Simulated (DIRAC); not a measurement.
# AtZr+: HF/aug-cc-pVDZ (ECP-SF, core potential, basis special set)

Wanted: a point of an energy scan of AtZr+. 

Program for the calculation: DIRAC 26.1 (patched).

## (1) The molecule

AtZr+ has 2 atoms, charge +1, and is taken as a singlet.

Bond lengths: Zr1–At2 2.995 Å.

## (2) A point of an energy scan at HF/aug-cc-pVDZ (ECP-SF, core potential, basis special set)

mol.mol

```
DIRAC
AtZr
basis from the library
C   2  1           A
       40.    1
Zr        0.00000000      0.00000000      0.00000000
LARGE BASIS aug-cc-pVDZ-PP
ECPLIB ECPDS28MDFSF
       85.    1
At        0.00000000      0.00000000      2.99500000
LARGE BASIS aug-cc-pVDZ-PP
ECPLIB ECPDS60MDFSF
FINISH
```

job.inp

```
**DIRAC
.WAVE FUNCTION
**HAMILTONIAN
.ECP
**WAVE FUNCTION
.SCF
**END OF INPUT
```

Launch:

```bash
$ pam --inp=job.inp --mol=mol.mol --noarch --mw=122 --aw=276
```

The program printed:

```text
SCF - CYCLE
                                   -----------

* Convergence on norm of error vector (gradient).
  Desired convergence:1.000D-07
  Allowed convergence:1.000D-06

* ERGVAL - convergence in total energy
[... 1 line left out ...]
* EVCVAL - convergence in error vector (gradient)
[... 14 lines left out ...]
                                   TOTAL ENERGY
[... 6 lines left out ...]
   Other contributions to the total energy
[... 3 lines left out ...]
   Total energy                             :    -307.45767675614059
[... 48 lines left out ...]
* Occupation of subblocks
                       E1 :   1/2  3/2  5/2  7/2
  closed shells (f=1.0000):   12    5    1    0
 virtual shells (f=0.0000):   34   22   10    2
tot.num. of pos.erg shells:   46   27   11    2

* HOMO - LUMO gap:

    E(LUMO) :    -0.20660950 au (symmetry E1 )
  - E(HOMO) :    -0.49086324 au (symmetry E1 )
  ------------------------------------------
    gap     :     0.28425374 au

 * Closing HDF5 checkpoint file
    - Checkpoint file contains all required data, can be used for restarts
    - Checkpoint file closed

*****************************************************
********** E N D   of   D I R A C  output  **********
*****************************************************

>>>> Total WALL time used in DIRAC: 5s
```

It took 5.4 s on 1 thread of Arm Neoverse V2, shared host; peak memory 0.071 GiB.

## (3) Summary of results

Level: HF/aug-cc-pVDZ (ECP-SF, core potential, basis special set).

| quantity | value |
| --- | --- |
| total energy | -307.45768 Eh |
| HOMO energy | -13.36 eV |
| LUMO energy | -5.62 eV |
| HOMO–LUMO gap | 7.73 eV |
